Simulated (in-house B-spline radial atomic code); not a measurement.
**In²⁹⁺: excited configurations**

Aim: the energies of several excited configurations of In²⁹⁺ above a reference configuration, each from its own self-consistent run.

Program: in-house B-spline radial atomic code version 1. Level of theory: Dirac-Hartree-Fock, average of configuration, Fermi nucleus, basis-set limit. These are calculated values, not measurements, unless marked.

### 1 What is computed

```
element       : indium (Z = 49)
charge        : +29
electrons     : 20
configuration : [Ar] 3d2
Hamiltonian   : Dirac-Coulomb
nucleus       : Fermi, rms radius 4.616 fm
```

Outer shells as boxes (Hund's rule):

[Ar] 3d2
```
[Ar] core
3d [↑ ][↑ ][  ][  ][  ]
```

The boxes only draw the lowest term's filling; these runs average over all states of the configuration.

Settings, as recorded:

```ini
Z = 49
electrons = 20.0
configuration = [Ar] 3d2
hamiltonian = dirac
method = hf
spin_polarised = False
nucleus = fermi
rms_radius = 4.6156
mass_number = 115
atomic_mass = 114.903878772
speed_of_light = 137.035999084
```

This reference run was done before. Its total energy is -5308.192651 hartree, and its levels are (the highest eight at most):

```
orbital  occupation  energy (eV)  <r> (bohr)
  2s1/2           2     -5628.35      0.1268
  2p1/2           2     -5334.65      0.1075
  2p3/2           4     -5120.03      0.1125
  3s1/2           2     -1981.56      0.3216
  3p1/2           2     -1863.00      0.3095
  3p3/2           4     -1815.06      0.3178
  3d3/2         0.8     -1657.75      0.2802
  3d5/2         1.2     -1647.34      0.2827
```

### 2 [Ne] 3s2 3p5 3d2 6s1

Changes to the settings of step 1:

```diff
@@ -2,3 +2,3 @@
 electrons = 20.0
-configuration = [Ar] 3d2
+configuration = [Ne] 3s2 3p5 3d2 6s1
 hamiltonian = dirac
```

From the run's result record (rounded, not every field):

```text
{
  "status": "converged",
  "iterations": 8,
  "energy [hartree]": {"total": -5255.61425557, "kinetic": 5551.5569642, "nuclear": -11677.5372477, "coulomb": 975.736633288, "exact_exchange": -105.370605324},
  "breit [hartree]": {"gaunt": 4.264641, "retardation": -0.4145881, "frequency_dependence": -0.03788873},
  "qed [hartree]": {"self_energy": 3.115995, "uehling": -0.3997984, "wichmann_kroll": 0.00796717},
  "recoil [hartree]": 0.01848005,
  "total_with_corrections [hartree]": -5249.05944772,
  "orbitals [hartree, bohr; first row names the columns]": [
    ["name", "occ", "eps", "<r>"],
    ["1s1/2", 2.0, -1085.8626, 0.029703],
    ["2s1/2", 2.0, -209.38826, 0.12667],
    ["2p1/2", 2.0, -198.64347, 0.10748],
    ["2p3/2", 4.0, -190.73638, 0.11255],
    ["3s1/2", 2.0, -74.454967, 0.31972],
    ["3p1/2", 1.6667, -70.330992, 0.30707],
    ["3p3/2", 3.3333, -68.545115, 0.31523],
    ["3d3/2", 0.8, -62.854574, 0.27741],
    ["3d5/2", 1.2, -62.465645, 0.27989],
    ["6s1/2", 1.0, -14.659556, 1.5383]
  ],
  "sum_r [bohr^k]": {"-1": 238.3198, "1": 5.27597, "2": 3.747603},
  "energy_minus_base [hartree]": 52.5783958,
  "energy_minus_base_with_corrections [hartree]": 52.5300523
}
```

Run time: 0.56 s. Hardware: 1 thread, shared host.

energy_minus_base is the energy less that of the reference run.

### 3 Configuration [Ar] 3d1 4f1

Changes to the settings of step 2:

```diff
@@ -2,3 +2,3 @@
 electrons = 20.0
-configuration = [Ne] 3s2 3p5 3d2 6s1
+configuration = [Ar] 3d1 4f1
 hamiltonian = dirac
```

From the record:

```text
{
  "status": "converged",
  "iterations": 8,
  "energy [hartree]": {"total": -5276.77537926, "kinetic": 5574.18151833, "nuclear": -11738.6798059, "coulomb": 996.085109689, "exact_exchange": -108.362201392},
  "breit [hartree]": {"gaunt": 4.302695, "retardation": -0.4196677, "frequency_dependence": -0.03895506},
  "qed [hartree]": {"self_energy": 3.114669, "uehling": -0.3994084, "wichmann_kroll": 0.00795985},
  "recoil [hartree]": 0.0186331,
  "total_with_corrections [hartree]": -5270.18945371,
  "orbitals [hartree, bohr; first row names the columns]": [
    ["name", "occ", "eps", "<r>"],
    ["1s1/2", 2.0, -1084.7009, 0.029708],
    ["2s1/2", 2.0, -208.54318, 0.12668],
    ["2p1/2", 2.0, -197.79023, 0.10734],
    ["2p3/2", 4.0, -189.88937, 0.11238],
    ["3s1/2", 2.0, -73.694024, 0.31976],
    ["3p1/2", 2.0, -69.36014, 0.30742],
    ["3p3/2", 4.0, -67.571228, 0.31565],
    ["3d3/2", 0.4, -62.057839, 0.27743],
    ["3d5/2", 0.6, -61.666255, 0.27992],
    ["4f5/2", 0.42857, -29.231395, 0.56065],
    ["4f7/2", 0.57143, -29.194237, 0.56195]
  ],
  "sum_r [bohr^k]": {"-1": 239.5676, "1": 4.334269, "2": 1.483663},
  "energy_minus_base [hartree]": 31.4172721,
  "energy_minus_base_with_corrections [hartree]": 31.4000463
}
```

Run time: 0.63 s. Hardware: 1 thread, shared host.

### 4 [Ne] 3s2 3p5 3d2 7d1

Changes to the settings of step 3:

```diff
@@ -2,3 +2,3 @@
 electrons = 20.0
-configuration = [Ar] 3d1 4f1
+configuration = [Ne] 3s2 3p5 3d2 7d1
 hamiltonian = dirac
```

From the record:

```text
{
  "status": "converged",
  "iterations": 8,
  "energy [hartree]": {"total": -5250.70660827, "kinetic": 5546.18468561, "nuclear": -11663.1333057, "coulomb": 971.557994064, "exact_exchange": -105.315982241},
  "breit [hartree]": {"gaunt": 4.261757, "retardation": -0.4143897, "frequency_dependence": -0.03791826},
  "qed [hartree]": {"self_energy": 3.112647, "uehling": -0.399402, "wichmann_kroll": 0.007959358},
  "recoil [hartree]": 0.01844734,
  "total_with_corrections [hartree]": -5244.15750691,
  "orbitals [hartree, bohr; first row names the columns]": [
    ["name", "occ", "eps", "<r>"],
    ["1s1/2", 2.0, -1086.1097, 0.029703],
    ["2s1/2", 2.0, -209.60332, 0.12668],
    ["2p1/2", 2.0, -198.86737, 0.10748],
    ["2p3/2", 4.0, -190.9594, 0.11254],
    ["3s1/2", 2.0, -74.655539, 0.31974],
    ["3p1/2", 1.6667, -70.538511, 0.30704],
    ["3p3/2", 3.3333, -68.752255, 0.3152],
    ["3d3/2", 0.8, -63.065742, 0.27732],
    ["3d5/2", 1.2, -62.676659, 0.27979],
    ["7d3/2", 0.4, -9.7654179, 2.2062],
    ["7d5/2", 0.6, -9.7432049, 2.2115]
  ],
  "sum_r [bohr^k]": {"-1": 238.0259, "1": 5.946756, "2": 6.591393},
  "energy_minus_base [hartree]": 57.4860431,
  "energy_minus_base_with_corrections [hartree]": 57.4319931
}
```

It took 0.62 s on 1 thread, shared host.

### 5 Configuration [Ar] 3d1 5d1

Changes to the settings of step 4:

```diff
@@ -2,3 +2,3 @@
 electrons = 20.0
-configuration = [Ne] 3s2 3p5 3d2 7d1
+configuration = [Ar] 3d1 5d1
 hamiltonian = dirac
```

From the record:

```text
{
  "status": "converged",
  "iterations": 13,
  "energy [hartree]": {"total": -5267.23522938, "kinetic": 5564.74049593, "nuclear": -11706.233381, "coulomb": 982.446865989, "exact_exchange": -108.189210309},
  "breit [hartree]": {"gaunt": 4.30698, "retardation": -0.4205971, "frequency_dependence": -0.03897211},
  "qed [hartree]": {"self_energy": 3.114805, "uehling": -0.3994141, "wichmann_kroll": 0.007959966},
  "recoil [hartree]": 0.01854527,
  "total_with_corrections [hartree]": -5260.64592176,
  "orbitals [hartree, bohr; first row names the columns]": [
    ["name", "occ", "eps", "<r>"],
    ["1s1/2", 2.0, -1085.3653, 0.029708],
    ["2s1/2", 2.0, -209.25507, 0.1267],
    ["2p1/2", 2.0, -198.49173, 0.10736],
    ["2p3/2", 4.0, -190.5938, 0.1124],
    ["3s1/2", 2.0, -74.414738, 0.31942],
    ["3p1/2", 2.0, -70.079772, 0.30706],
    ["3p3/2", 4.0, -68.286869, 0.31525],
    ["3d3/2", 0.4, -62.036073, 0.2801],
    ["3d5/2", 0.6, -61.636398, 0.28271],
    ["5d3/2", 0.4, -20.479114, 1.0421],
    ["5d5/2", 0.6, -20.423101, 1.0458]
  ],
  "sum_r [bohr^k]": {"-1": 238.9055, "1": 4.817102, "2": 2.371657},
  "energy_minus_base [hartree]": 40.957422,
  "energy_minus_base_with_corrections [hartree]": 40.9435783
}
```

It took 0.77 s on 1 thread, shared host.

### 6 Run with [Ne] 3s2 3p5 3d2 7f1

Changes to the settings of step 5:

```diff
@@ -2,3 +2,3 @@
 electrons = 20.0
-configuration = [Ar] 3d1 5d1
+configuration = [Ne] 3s2 3p5 3d2 7f1
 hamiltonian = dirac
```

From the record:

```text
{
  "status": "converged",
  "iterations": 8,
  "energy [hartree]": {"total": -5250.36142057, "kinetic": 5545.81769071, "nuclear": -11662.4748686, "coulomb": 971.600970635, "exact_exchange": -105.305213313},
  "breit [hartree]": {"gaunt": 4.260323, "retardation": -0.414053, "frequency_dependence": -0.03791857},
  "qed [hartree]": {"self_energy": 3.112672, "uehling": -0.399407, "wichmann_kroll": 0.007959457},
  "recoil [hartree]": 0.01845839,
  "total_with_corrections [hartree]": -5243.81338572,
  "orbitals [hartree, bohr; first row names the columns]": [
    ["name", "occ", "eps", "<r>"],
    ["1s1/2", 2.0, -1086.124, 0.029703],
    ["2s1/2", 2.0, -209.60539, 0.12667],
    ["2p1/2", 2.0, -198.87229, 0.10748],
    ["2p3/2", 4.0, -190.96352, 0.11254],
    ["3s1/2", 2.0, -74.642237, 0.31973],
    ["3p1/2", 1.6667, -70.526076, 0.30703],
    ["3p3/2", 3.3333, -68.739635, 0.31519],
    ["3d3/2", 0.8, -63.054326, 0.27735],
    ["3d5/2", 1.2, -62.665109, 0.27983],
    ["7f5/2", 0.42857, -9.4111032, 2.1884],
    ["7f7/2", 0.57143, -9.4032927, 2.1905]
  ],
  "sum_r [bohr^k]": {"-1": 238.0124, "1": 5.926926, "2": 6.5276},
  "energy_minus_base [hartree]": 57.8312308,
  "energy_minus_base_with_corrections [hartree]": 57.7761143
}
```

Wall time 0.8 s (1 thread, shared host).

Radial density 4πr²n(r) and outer radial functions P(r) = rR(r):

```
r (bohr)      4πr²n    3p3/2   3d5/2    7f7/2
 0.00269      7.880   0.0113  0.0001   0.0000
 0.00408      14.97   0.0247  0.0003   0.0000
 0.00621      26.65   0.0537  0.0009   0.0000
 0.00944      42.54   0.1130  0.0031   0.0000
  0.0143      57.91   0.2268  0.0099   0.0001
  0.0218      63.77   0.4312  0.0308   0.0003
  0.0331      57.15   0.7363  0.0898   0.0012
  0.0504      57.14   1.0676  0.2427   0.0053
  0.0766      74.41   1.1371  0.5771   0.0210
   0.116      65.96   0.5088  1.1451   0.0723
   0.177      34.85  -0.8933  1.7826   0.2070
   0.269      36.81  -1.9481  1.9116   0.4139
   0.409      18.48  -1.4851  1.1953   0.3850
   0.621      1.458  -0.4203  0.3353  -0.2808
   0.945    0.08721  -0.0303  0.0272  -0.2848
    1.44     0.3844  -0.0003  0.0003   0.6203
    2.18     0.5728   0.0000  0.0000  -0.7557
    3.32     0.1342   0.0000  0.0000  -0.3670
    5.04  4.200e-05   0.0000  0.0000  -0.0065
    7.67  5.262e-11   0.0000  0.0000   0.0000
```

On the record's full grid the radial density has clear maxima near r = 0.022, 0.094, 0.27, 1.4, 2.7 bohr.

X-ray form factor of the spherical density:

```
sinθ/λ (1/Å)  f (electrons)
           0         20.000
         0.1         19.578
         0.2         18.813
         0.3         18.288
         0.4         17.838
         0.6         16.399
         0.8         14.777
           1         13.039
         1.4          9.962
         1.8          7.785
         2.5          5.792
           4          3.528
           6          1.772
```

### 7 The excitation energies

| net move | configuration | energy above the reference (eV) | with Breit, QED, recoil (eV) | largest <r> (bohr) |
| --- | --- | --- | --- | --- |
| 3d → 4f | [Ar] 3d1 4f1 | 854.91 | 854.44 | 0.562 |
| 3d → 5d | [Ar] 3d1 5d1 | 1114.51 | 1114.13 | 1.05 |
| 3p → 6s | [Ne] 3s2 3p5 3d2 6s1 | 1430.73 | 1429.42 | 1.54 |
| 3p → 7d | [Ne] 3s2 3p5 3d2 7d1 | 1564.27 | 1562.80 | 2.21 |
| 3p → 7f | [Ne] 3s2 3p5 3d2 7f1 | 1573.67 | 1572.17 | 2.19 |

Quantum defects of the promoted electron, δ = n − ζ/√(−2ε) with ζ = 30 and ε its orbital energy in hartree:

| promotion | δ |
| --- | --- |
| 3d → 4f | 0.075 |
| 3d → 5d | 0.309 |
| 3p → 6s | 0.460 |
| 3p → 7d | 0.207 |
| 3p → 7f | 0.083 |

**Reading.** The energies run from 854.91 eV (3d → 4f) to 1573.67 eV (3p → 7f). The defect is largest for 6s (0.46) and least for 4f (0.08): low angular momentum penetrates the core, high angular momentum stays outside it. Two partly filled shells share a symmetry and can mix in the average, which may lower the energy, for: 3d → 5d; 3p → 7d. These are averages over configurations, without correlation, not spectroscopic levels.
